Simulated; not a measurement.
# ZrGe3O8: the cell at several levels of theory, part 2 of 3

The system is ZrGe3O8, rutile host, a generated structure that needn't be the ground state.

Plane waves. The steps go on from the part before.

**3. Relaxation with r2SCAN**

The cell of step 2 is the starting point.

The input, input.yaml:

```yaml
crystal:
  lattice:
    - [3.2845254224, -3.2129322604, 0.0]
    - [3.2845254224, 3.2129322604, 0.0]
    - [0.0, 0.0, 6.0318716634]
  atoms:
    - { symbol: Zr, position: [0.5, 0.5, 0.0] }
    - { symbol: Ge, position: [0.0, 0.0, 0.7420388223] }
    - { symbol: O, position: [0.1806619199, 0.1806619199, 0.0] }
    - { symbol: O, position: [0.8193380801, 0.8193380801, 0.0] }
    - { symbol: O, position: [0.7004441049, 0.2995558951, 0.7321605796] }
    - { symbol: O, position: [0.2995558951, 0.7004441049, 0.7321605796] }
    - { symbol: Ge, position: [0.5, 0.5, 0.5] }
    - { symbol: Ge, position: [0.0, 0.0, 0.2579611777] }
    - { symbol: O, position: [0.1945986276, 0.1945986276, 0.5] }
    - { symbol: O, position: [0.8054013724, 0.8054013724, 0.5] }
    - { symbol: O, position: [0.7004441049, 0.2995558951, 0.2678394204] }
    - { symbol: O, position: [0.2995558951, 0.7004441049, 0.2678394204] }
kpoints:
  mp_grid: { grid: [6, 6, 4] }
hamiltonian:
  xc: r2scan
scf:
  occupations: { method: fermi_dirac, width: 0.02 }
relax:
  f_tol: 0.005
  cell: {}
```

The program printed:

```text
Engine: dft, x86_64-unknown-linux-gnu
Pseudopotentials: kind: paw
Pseudopotential: Zr, paw, valence charge 12, recommended cutoff 500 eV (meta_gga), Zr.paw
Pseudopotential: Ge, paw, valence charge 14, recommended cutoff 500 eV (meta_gga), Ge.paw
Pseudopotential: O, paw, valence charge 6, recommended cutoff 500 eV (meta_gga), O.paw
Functional definition: r2SCAN
  parameter k0 = 0.174
  parameter k1 = 0.065
  parameter a1 = 4.9479
  exchange = r2scan_x(k0 = k0, k1 = k1, a1 = a1)
  correlation = r2scan_c
Crystal: 12 atoms, lattice volume = 127.308 Å³
Basis set: ecut = 500 eV, 3221 PW (Γ), exchange–correlation on 144×144×180 points (64 copies of the dense FFT grid, shifted against one another)
Bands: 63, of which v1, the nominal top of the filled ones, is band 51 counted from 1 (50 counted from 0)
Symmetry: 8 space group operations
Space group: Cmmm (ITA 65), of the structure as read, at distance tolerance 5.0e-5 Å
k-points: 39 of 144
Non-local potential: Zr, projectors of the file, l = 0: 3, l = 1: 2, l = 2: 2, l = 3: 2
Non-local potential: Ge, projectors of the file, l = 0: 2, l = 1: 2, l = 2: 3, l = 3: 1
Non-local potential: O, projectors of the file, l = 0: 2, l = 1: 2, l = 2: 1
PAW form: soft (Blöchl's): semilocal exchange-correlation on the pseudo side does not see the compensation charge
PAW frozen core: Zr, regenerated for the run's functional (the file was generated under x = pbe(κ = 0.804, μ = 0.2195149727645171), c = pbe(β = 0.06672455060314922))
PAW frozen core: Ge, regenerated for the run's functional (the file was generated under x = pbe(κ = 0.804, μ = 0.2195149727645171), c = pbe(β = 0.06672455060314922))
PAW frozen core: O, regenerated for the run's functional (the file was generated under x = pbe(κ = 0.804, μ = 0.2195149727645171), c = pbe(β = 0.06672455060314922))
PAW one-centre angular grid: Zr, 590 points (default); XC on 160 Gauss nodes
PAW one-centre angular grid: Ge, 590 points (default); XC on 160 Gauss nodes
PAW one-centre angular grid: O, 302 points (default); XC on 160 Gauss nodes
Initial density: superposition of atomic densities (neutral atoms: chi_scale 0, normalization atom), corrected by the library's trained network
Initial wavefunctions: pseudopotential atomic-orbital guess
Functional: x = r2scan, c = r2scan; τ floored in thin density (d = 2e-4 eV/Å³)
SCF iter   1: F=—  HF=-21657.613625 eV  |F-HF|=—  |Δ(HF+E_count)|=         —  Δρ=1.33e-2  dr2=2.08e-1  dr2_τ=6.09e-1  ethr=1.77e-3  ⟨swp⟩=6.1  Hψ=9056  notcnv=0  defer=8
preconditioner: auto → Resta (q_TF=auto, 2.629 Å⁻¹)  ε∞=3.4  [insulator: Δε(μ)=2.277 eV  Ē_g=21.200 eV  σ=0.020 eV  W_gap=1.00  n_scr=36 (ndim 8)  ℏωp=32.9 eV  f_vac=0.020  D(μ)=0.00/eV (n_scr^D=0)  ε∞_Penn≈3.4]
SCF iter   2: F=—  HF=-21657.811821 eV  |F-HF|=—  |Δ(HF+E_count)|=   1.98e-1  Δρ=6.90e-3  dr2=3.35e-2  dr2_τ=5.09e-3  ethr=2.04e-4  ⟨swp⟩=2.7  Hψ=4347  notcnv=0  defer=234
SCF iter   3: F=—  HF=-21657.811470 eV  |F-HF|=—  |Δ(HF+E_count)|=   3.51e-4  Δρ=2.43e-3  dr2=4.06e-3  dr2_τ=4.58e-4  ethr=3.28e-5  ⟨swp⟩=2.7  Hψ=4481  notcnv=0  defer=78
automatic band count: iteration 3 solves 59 bands in place of 63: the levels show a gap, and the empty bands left out lie too high to hold charge; the band table lists the bands solved (type scf.n_extra_bands for more)
SCF iter   4: F=—  HF=-21657.811776 eV  |F-HF|=—  |Δ(HF+E_count)|=   3.06e-4  Δρ=8.67e-4  dr2=7.71e-4  dr2_τ=1.51e-4  ethr=3.99e-6  ⟨swp⟩=2.0  Hψ=3588  notcnv=0  defer=78
SCF iter   5: F=—  HF=-21657.811754 eV  |F-HF|=—  |Δ(HF+E_count)|=   2.18e-5  Δρ=1.77e-4  dr2=2.96e-5  dr2_τ=5.23e-6  ethr=7.56e-7  ⟨swp⟩=2.0  Hψ=3406  notcnv=0  defer=78
SCF iter   6: F=—  HF=-21657.811780 eV  |F-HF|=—  |Δ(HF+E_count)|=   2.54e-5  Δρ=5.07e-5  dr2=2.65e-6  dr2_τ=3.29e-7  ethr=2.90e-8  ⟨swp⟩=2.0  Hψ=4142  notcnv=0  defer=78
SCF iter   7: F=—  HF=-21657.811780 eV  |F-HF|=—  |Δ(HF+E_count)|=   9.12e-7  Δρ=2.80e-5  dr2=7.96e-7  dr2_τ=1.18e-7  ethr=2.59e-9  ⟨swp⟩=2.0  Hψ=4183  notcnv=0  defer=78
SCF iter   8: F=-21657.811780 eV  HF=-21657.811780 eV  |F-HF|=9.01e-9  |Δ(HF+E_count)|=   1.53e-7  Δρ=6.18e-6  dr2=3.55e-8  dr2_τ=4.83e-9  ethr=9.80e-11  ⟨swp⟩=3.1  Hψ=10041  notcnv=0
SCF 1 converged in 8 iterations: F = -21657.811780 eV  dr2 = 3.55e-8
relax step   1: F+E_penalty+E_count = -21657.81178031 eV  Δ(F+E_penalty+E_count) = +0.000e0 eV  max|allowed force component| = 3.056e-1 eV/Å  Δτ_max = 0.0000 Å  P = -8.346 GPa  Ω = 127.308 Å³  (8 SCF iters, dr2 threshold 1.00e-7 eV, accepted)
Crystal: 12 atoms, lattice volume = 124.026 Å³
Basis set: ecut = 500 eV, 3157 PW (Γ), exchange–correlation on 144×144×180 points (64 copies of the dense FFT grid, shifted against one another)
Initial density: handed on by an earlier stage of this run
Initial wavefunctions: those handed on with the density
iter 1 solved again at ethr=2.17e-5 eV; its pass at ethr=3.10e-3 eV (dr2=2.21e-2 eV) is discarded
SCF iter   1: F=—  HF=-21657.898618 eV  |F-HF|=—  |Δ(HF+E_count)|=         —  Δρ=4.51e-3  dr2=2.19e-2  dr2_τ=5.03e-2  ethr=2.17e-5  ⟨swp⟩=2.7  Hψ=11095  notcnv=0
automatic band count: iteration 1 solves 59 bands in place of 63: the levels show a gap, and the empty bands left out lie too high to hold charge; the band table lists the bands solved (type scf.n_extra_bands for more)
preconditioner: auto → Resta (q_TF=auto, 2.641 Å⁻¹)  ε∞=3.8  [insulator: Δε(μ)=2.519 eV  Ē_g=20.033 eV  σ=0.020 eV  W_gap=1.00  n_scr=36 (ndim 8)  ℏωp=33.3 eV  f_vac=0.013  D(μ)=0.00/eV (n_scr^D=0)  ε∞_Penn≈3.8]
SCF iter   2: F=—  HF=-21657.933700 eV  |F-HF|=—  |Δ(HF+E_count)|=   3.51e-2  Δρ=1.90e-3  dr2=4.52e-3  dr2_τ=2.57e-4  ethr=2.15e-5  ⟨swp⟩=2.7  Hψ=3902  notcnv=0
SCF iter   3: F=—  HF=-21657.933333 eV  |F-HF|=—  |Δ(HF+E_count)|=   3.68e-4  Δρ=6.53e-4  dr2=4.15e-4  dr2_τ=5.00e-5  ethr=4.43e-6  ⟨swp⟩=2.1  Hψ=3641  notcnv=0
SCF iter   4: F=—  HF=-21657.933373 eV  |F-HF|=—  |Δ(HF+E_count)|=   4.08e-5  Δρ=3.04e-4  dr2=1.03e-4  dr2_τ=1.49e-5  ethr=4.07e-7  ⟨swp⟩=2.0  Hψ=4134  notcnv=0
SCF iter   5: F=—  HF=-21657.933357 eV  |F-HF|=—  |Δ(HF+E_count)|=   1.63e-5  Δρ=7.48e-5  dr2=7.67e-6  dr2_τ=8.50e-7  ethr=1.01e-7  ⟨swp⟩=2.0  Hψ=3524  notcnv=0
SCF iter   6: F=-21657.933358 eV  HF=-21657.933359 eV  |F-HF|=7.28e-7  |Δ(HF+E_count)|=   1.57e-6  Δρ=2.94e-5  dr2=9.47e-7  dr2_τ=9.68e-8  ethr=1.18e-9  ⟨swp⟩=4.9  Hψ=8567  notcnv=0
SCF 2 converged in 6 iterations: F = -21657.933358 eV  dr2 = 9.47e-7
relax step   2: F+E_penalty+E_count = -21657.93335785 eV  Δ(F+E_penalty+E_count) = -1.216e-1 eV  max|allowed force component| = 2.134e-1 eV/Å  Δτ_max = 0.0046 Å  P = -2.717 GPa  Ω = 124.026 Å³  energy of the carried Pulay correction = +2.492e-3 eV  (6 SCF iters, dr2 threshold 1.20e-6 eV, accepted)
Crystal: 12 atoms, lattice volume = 122.330 Å³
Basis set: ecut = 500 eV, 3117 PW (Γ), exchange–correlation on 144×144×180 points (64 copies of the dense FFT grid, shifted against one another)
iter 1 solved again at ethr=8.04e-6 eV; its pass at ethr=3.10e-3 eV (dr2=8.20e-3 eV) is discarded
SCF iter   1: F=—  HF=-21657.945011 eV  |F-HF|=—  |Δ(HF+E_count)|=         —  Δρ=3.13e-3  dr2=8.57e-3  dr2_τ=3.89e-2  ethr=8.04e-6  ⟨swp⟩=2.6  Hψ=10969  notcnv=0
automatic band count: iteration 1 solves 59 bands in place of 63: the levels show a gap, and the empty bands left out lie too high to hold charge; the band table lists the bands solved (type scf.n_extra_bands for more)
preconditioner: auto → Resta (q_TF=auto, 2.647 Å⁻¹)  ε∞=3.8  [insulator: Δε(μ)=2.670 eV  Ē_g=20.149 eV  σ=0.020 eV  W_gap=1.00  n_scr=36 (ndim 8)  ℏωp=33.6 eV  f_vac=0.014  D(μ)=0.00/eV (n_scr^D=0)  ε∞_Penn≈3.8]
SCF iter   2: F=—  HF=-21657.954983 eV  |F-HF|=—  |Δ(HF+E_count)|=   9.97e-3  Δρ=1.15e-3  dr2=1.04e-3  dr2_τ=1.70e-4  ethr=8.04e-6  ⟨swp⟩=2.2  Hψ=3870  notcnv=0
SCF iter   3: F=—  HF=-21657.955193 eV  |F-HF|=—  |Δ(HF+E_count)|=   2.10e-4  Δρ=4.68e-4  dr2=1.60e-4  dr2_τ=1.58e-5  ethr=1.02e-6  ⟨swp⟩=2.0  Hψ=3165  notcnv=0
SCF iter   4: F=—  HF=-21657.955214 eV  |F-HF|=—  |Δ(HF+E_count)|=   2.11e-5  Δρ=1.86e-4  dr2=3.55e-5  dr2_τ=5.40e-6  ethr=1.57e-7  ⟨swp⟩=2.1  Hψ=3513  notcnv=0
SCF iter   5: F=—  HF=-21657.955208 eV  |F-HF|=—  |Δ(HF+E_count)|=   6.78e-6  Δρ=4.00e-5  dr2=1.60e-6  dr2_τ=2.03e-7  ethr=3.48e-8  ⟨swp⟩=2.0  Hψ=3538  notcnv=0
SCF iter   6: F=-21657.955208 eV  HF=-21657.955208 eV  |F-HF|=1.38e-7  |Δ(HF+E_count)|=   4.85e-7  Δρ=1.58e-5  dr2=2.39e-7  dr2_τ=2.41e-8  ethr=1.18e-9  ⟨swp⟩=4.0  Hψ=7523  notcnv=0
SCF 3 converged in 6 iterations: F = -21657.955208 eV  dr2 = 2.39e-7
relax step   3: F+E_penalty+E_count = -21657.95520795 eV  Δ(F+E_penalty+E_count) = -2.185e-2 eV  max|allowed force component| = 7.780e-2 eV/Å  Δτ_max = 0.0111 Å  P = +0.261 GPa  Ω = 122.330 Å³  energy of the carried Pulay correction = +3.804e-3 eV  (6 SCF iters, dr2 threshold 1.20e-6 eV, accepted)
[... 10 lines left out ...]
relax step   4: F+E_penalty+E_count = -21657.95569514 eV  Δ(F+E_penalty+E_count) = -4.872e-4 eV  max|allowed force component| = 2.211e-2 eV/Å  Δτ_max = 0.0018 Å  P = +0.069 GPa  Ω = 122.411 Å³  energy of the carried Pulay correction = +3.741e-3 eV  (4 SCF iters, dr2 threshold 9.89e-7 eV, accepted)
[... 9 lines left out ...]
relax step   5: F+E_penalty+E_count = -21657.95583807 eV  Δ(F+E_penalty+E_count) = -1.429e-4 eV  max|allowed force component| = 7.204e-3 eV/Å  Δτ_max = 0.0016 Å  P = +0.012 GPa  Ω = 122.399 Å³  energy of the carried Pulay correction = +3.751e-3 eV  (4 SCF iters, dr2 threshold 1.57e-7 eV, accepted)
[... 9 lines left out ...]
relax step   6: F+E_penalty+E_count = -21657.95584054 eV  Δ(F+E_penalty+E_count) = -2.465e-6 eV  max|allowed force component| = 3.068e-3 eV/Å  Δτ_max = 0.0002 Å  P = +0.004 GPa  Ω = 122.403 Å³  energy of the carried Pulay correction = +3.748e-3 eV  (5 SCF iters, dr2 threshold 3.24e-9 eV, accepted)
Initial wavefunctions: pseudopotential atomic-orbital guess (no wavefunctions were taken with the density)
iter 1 solved again at ethr=4.43e-8 eV; its pass at ethr=3.10e-3 eV (dr2=4.52e-5 eV) is discarded
SCF iter   1: F=—  HF=-21657.951518 eV  |F-HF|=—  |Δ(HF+E_count)|=         —  Δρ=1.39e-4  dr2=2.30e-6  dr2_τ=1.16e-5  ethr=4.43e-8  ⟨swp⟩=3.8  Hψ=16503  notcnv=0
preconditioner: auto → Resta (q_TF=auto, 2.647 Å⁻¹)  ε∞=3.4  [insulator: Δε(μ)=2.657 eV  Ē_g=21.450 eV  σ=0.020 eV  W_gap=1.00  n_scr=36 (ndim 8)  ℏωp=33.6 eV  f_vac=0.015  D(μ)=0.00/eV (n_scr^D=0)  ε∞_Penn≈3.4]
SCF iter   2: F=—  HF=-21657.951822 eV  |F-HF|=—  |Δ(HF+E_count)|=   3.05e-4  Δρ=7.34e-5  dr2=7.60e-7  dr2_τ=7.39e-7  ethr=2.26e-9  ⟨swp⟩=2.5  Hψ=4708  notcnv=0
SCF iter   3: F=—  HF=-21657.951824 eV  |F-HF|=—  |Δ(HF+E_count)|=   1.20e-6  Δρ=1.48e-5  dr2=3.70e-8  dr2_τ=3.70e-8  ethr=7.45e-10  ⟨swp⟩=2.3  Hψ=4508  notcnv=0
SCF iter   4: F=—  HF=-21657.951824 eV  |F-HF|=—  |Δ(HF+E_count)|=   3.78e-8  Δρ=1.70e-6  dr2=2.29e-9  dr2_τ=2.86e-10  ethr=3.63e-11  ⟨swp⟩=2.0  Hψ=4290  notcnv=0
SCF iter   5: F=—  HF=-21657.951824 eV  |F-HF|=—  |Δ(HF+E_count)|=  9.09e-10  Δρ=7.06e-7  dr2=3.89e-10  dr2_τ=7.58e-11  ethr=2.25e-12  ⟨swp⟩=2.0  Hψ=4437  notcnv=0
SCF iter   6: F=-21657.951824 eV  HF=-21657.951824 eV  |F-HF|=0.00e0  |Δ(HF+E_count)|=  3.64e-11  Δρ=1.23e-7  dr2=1.31e-11  dr2_τ=2.06e-12  ethr=1.00e-12  ⟨swp⟩=4.7  Hψ=8632  notcnv=0
SCF 7 converged in 6 iterations: F = -21657.951824 eV  dr2 = 1.31e-11
relax step   7: F+E_penalty+E_count = -21657.95182359 eV  Δ(F+E_penalty+E_count) = +4.017e-3 eV  max|allowed force component| = 3.072e-3 eV/Å  Δτ_max = 0.0000 Å  P = +0.023 GPa  Ω = 122.403 Å³  stress off target by 2.67e-2 GPa  SCF on the basis re-selected at this cell (its energy is not comparable with the rows above)  (6 SCF iters)
basis re-selected at this cell: Δ(F+E_penalty+E_count) = +4.017e-3 eV, ΔP = +0.019 GPa vs the last step (what re-selecting the basis moved, of the pressure what is left beyond the Pulay correction that the steps carried, after the strain that the cell walked since its last selection, with what the two solves' SCF thresholds leave and, on support functions, any second-order correction that the steps lacked; it is no measure of the basis error at this ecutwfc). This SCF's stress stands 2.67e-2 GPa from its target on what of the cell is left free (relax.cell.stress_tol is 5.00e-2 GPa) and its largest allowed force component is 3.07e-3 eV/Å (relax.f_tol is 5.00e-3 eV/Å): within both
SCF converged after 6 iterations
Free energy (F): -21657.951824 eV
Harris-Foulkes:  -21657.951824 eV  (|F-HF|=0.00e0)
Internal energy: -21657.951824 eV  (E = F + TS)
E sigma→0 (E₀):  -21657.951824 eV
Fermi energy:    10.930298 eV
--- Per-component energies (eV) ---
  E_band       = -498.606180
  E_kinetic    = 2093.188102
  E_local      = -9879.332213  (includes V_loc(G=0)·N_el)
  E_nonlocal   = 1738.160782
  E_hartree    = 4064.192304
  E_xc         = -950.576537
  E_vxc        = -1260.403215  (∫ρ·V_xc dr)
  E_paw        = -10379.182340  (= ΣΔE_a)
  E_vpaw       = -1395.759955  (= ΣTr[D̂ρ^β])
  E_aug_tail   = 0.008310  (compensation charges beyond the density's cutoff)
  E_vtau       = 77.147347  (kinetic-family band-sum trace: ∫τ·v_τ [+ j·A + Jᵃ·Aᵃ] dr)
  E_ewald      = -8340.732665
  E_core_change = -3.677566  (= ΣΔE_core)
  E_smearing   = -0.000000  (= −TS)
  E_closure    = -0.000000  (closes the sum)
  Σ components = -21657.951824   (vs F -21657.951824, Δ=0.00e0)
--- Forces (eV/Å), atoms counted from 1 ---
  atom   1  Zr     0.00000000     0.00000000     0.00000000
  atom   2  Ge     0.00000000     0.00000000     0.00307209
  atom   3  O     -0.00072403     0.00000000     0.00000000
  atom   4  O      0.00072403    -0.00000000    -0.00000000
  atom   5  O      0.00000000    -0.00033221    -0.00211470
  atom   6  O     -0.00000000     0.00033221    -0.00211470
  atom   7  Ge     0.00000000    -0.00000000     0.00000000
  atom   8  Ge    -0.00000000    -0.00000000    -0.00307209
  atom   9  O     -0.00031439    -0.00000000    -0.00000000
  atom  10  O      0.00031439     0.00000000     0.00000000
  atom  11  O      0.00000000    -0.00033221     0.00211470
  atom  12  O      0.00000000     0.00033221     0.00211470
  max |Σ_I F_I| component: 4.28e-18 eV/Å
--- Stress (GPa, compression-positive) ---
        0.025867      -0.000000      -0.000000
       -0.000000       0.016618       0.000000
       -0.000000       0.000000       0.026714
  P = ⅓ Tr σ = 0.0231 GPa (0.231 kbar)
--- Band table (eV; the first three rows and the last of 39) ---
  k-point 0: bands = ["-39.7194", "-17.6068", "-17.3307", "-17.2377", "-15.4424", "-15.3939", "-15.3430", "-15.2411", "-15.2172", "-15.1238", "-15.1030", "-15.0944", "-15.0650", "-15.0577", "-15.0196", "-15.0159", "-15.0146", "-14.9849", "-14.9744", "-11.4629", "-9.6810", "-8.9124", "-8.8655", "-8.7471", "-8.6539", "-8.2077", "-7.5648", "-0.4329", "0.7409", "3.4937", "3.9109", "4.2180", "4.4764", "4.9547", "4.9606", "4.9850", "5.0886", "5.8207", "5.8319", "5.9982", "6.6442", "7.1726", "7.2460", "7.2907", "7.6978", "7.9502", "8.2530", "8.2695", "8.8711", "9.0195", "9.6017", "12.2587", "13.2528", "15.2799", "15.2905", "16.1835", "16.6804", "17.6387", "18.5685", "19.3725", "19.7405", "20.4925", "20.8183"]
  k-point 1: bands = ["-39.7194", "-17.6276", "-17.3360", "-17.2378", "-15.4107", "-15.3789", "-15.3130", "-15.2495", "-15.2132", "-15.1465", "-15.1138", "-15.0842", "-15.0599", "-15.0575", "-15.0193", "-15.0163", "-15.0093", "-15.0038", "-14.9795", "-11.2701", "-10.0257", "-9.2528", "-8.9213", "-8.5619", "-8.3929", "-7.9993", "-7.6738", "-0.5815", "1.0523", "3.4884", "4.0996", "4.6038", "4.6309", "4.6561", "4.8957", "4.9277", "5.0927", "5.1437", "5.5555", "6.3839", "6.5712", "6.9581", "7.0410", "7.3692", "7.6584", "8.1496", "8.2749", "8.2750", "8.8592", "8.8999", "9.4720", "12.9848", "13.5320", "15.2342", "15.2791", "16.0516", "17.5319", "17.5840", "18.5494", "18.6009", "20.0936", "20.5857", "20.6142"]
  k-point 2: bands = ["-39.7194", "-17.6479", "-17.3412", "-17.2379", "-15.3686", "-15.3639", "-15.2781", "-15.2577", "-15.2038", "-15.1998", "-15.1153", "-15.0678", "-15.0574", "-15.0445", "-15.0395", "-15.0189", "-15.0169", "-15.0006", "-14.9881", "-10.8742", "-10.5520", "-9.4198", "-8.9365", "-8.4406", "-8.2119", "-7.8539", "-7.8120", "-0.6875", "1.3499", "3.7959", "3.9272", "4.3250", "4.4623", "4.8332", "4.8358", "5.0250", "5.4124", "5.4980", "5.5877", "5.7713", "5.8437", "6.7855", "7.0182", "7.4497", "7.5227", "8.2814", "8.5248", "8.6777", "8.7110", "8.8238", "9.2281", "13.7468", "13.8641", "15.1914", "15.2677", "15.6753", "17.7629", "18.1987", "18.3892", "19.2104", "19.5966", "19.8520", "20.1457"]
  k-point 38: bands = ["-39.7185", "-17.6389", "-17.3587", "-17.2657", "-15.3658", "-15.3042", "-15.2812", "-15.2791", "-15.2602", "-15.2033", "-15.1155", "-15.0727", "-15.0517", "-15.0470", "-15.0398", "-15.0185", "-15.0169", "-15.0012", "-14.9878", "-10.3027", "-9.7184", "-9.5647", "-9.2107", "-8.9541", "-8.6145", "-8.3263", "-7.8967", "0.7563", "0.8915", "2.2010", "3.8275", "3.8870", "4.3698", "4.6764", "4.7704", "4.7992", "5.5496", "5.6710", "5.7171", "6.9304", "7.0021", "7.4027", "7.8501", "7.9986", "8.0897", "8.1184", "8.1851", "8.2399", "8.4635", "8.6515", "8.7092", "13.8889", "14.7209", "15.0116", "15.1393", "15.1680", "16.1219", "18.5458", "19.2201", "19.5951", "20.3935", "20.9345", "20.9713"]
--- Relaxed structure (6 steps of the walk, 6 accepted, 1 SCFs on fresh bases) ---
  F+E_penalty+E_count = -21657.95182359 eV   max|allowed force component| = 3.072e-3 eV/Å   (the final SCF, on the basis selected at the relaxed cell)
  cell:  # Å, volume = 122.4027 Å³
    - [3.2405313321549407, -3.163014737627481, -2.3187572078668455e-34]
    - [3.2405313321549407, 3.163014737627481, -1.2927951350570691e-33]
    - [-1.3999920458304448e-33, -9.958706305391824e-34, 5.970952320247514]
  atoms:
    - { symbol: Zr, position: [0.5, 0.5, -3.070653380389365e-20] }
    - { symbol: Ge, position: [-1.2691725765604793e-20, -1.5503804381579407e-20, 0.7413274710005829] }
    - { symbol: O, position: [0.1797593906235423, 0.1797593906235423, -3.0706533803893646e-20] }
    - { symbol: O, position: [0.8202406093764576, 0.8202406093764576, -3.0706533803893646e-20] }
    - { symbol: O, position: [0.7019034865029198, 0.2980965134970802, 0.7301429825840169] }
    - { symbol: O, position: [0.2980965134970802, 0.7019034865029198, 0.7301429825840169] }
    - { symbol: Ge, position: [0.5, 0.5, 0.49999999999999994] }
    - { symbol: Ge, position: [-1.2691725765604662e-20, -1.5503804381579413e-20, 0.25867252899941684] }
    - { symbol: O, position: [0.19573787475618398, 0.19573787475618398, 0.49999999999999994] }
    - { symbol: O, position: [0.8042621252438161, 0.8042621252438161, 0.49999999999999994] }
    - { symbol: O, position: [0.7019034865029198, 0.2980965134970802, 0.26985701741598306] }
    - { symbol: O, position: [0.2980965134970802, 0.7019034865029198, 0.26985701741598306] }
```

Run time: 17 s. Hardware: 1 × NVIDIA H100 80GB HBM3 with 2 threads of AMD EPYC 7R13 (Zen 3), shared host; peak host memory 1.2 GiB.

Ionic steps:

```csv
step,energy change (meV/atom),largest force (eV/Å),pressure (GPa),volume (Å³/atom)
1,0.0,0.3056,-8.35,10.609
2,-10.1,0.2134,-2.72,10.335
3,-12.0,0.0778,0.26,10.194
4,-12.0,0.0221,0.07,10.201
5,-12.0,0.0072,0.01,10.200
6,-12.0,0.0031,0.00,10.200
7,-11.7,0.0031,0.02,10.200
```

Step 7 solves the same cell on a plane-wave basis chosen anew, so the energy can jump there without a move.

The table lists every geometry solved, with passes on a fresh basis, whose energies don't compare exactly with the rows above.

|  | before | after | change |
| --- | --- | --- | --- |
| a (Å) | 6.426 | 6.326 | -1.55 % |
| b (Å) | 6.569 | 6.481 | -1.34 % |
| c (Å) | 6.032 | 5.971 | -1.01 % |
| volume (Å³/atom) | 10.609 | 10.200 | -3.85 % |
| shortest distance (Å) | 1.903 | 1.876 | -1.40 % |
| space group | Cmmm | Cmmm | same |

(Continued in part 3 of 3.)
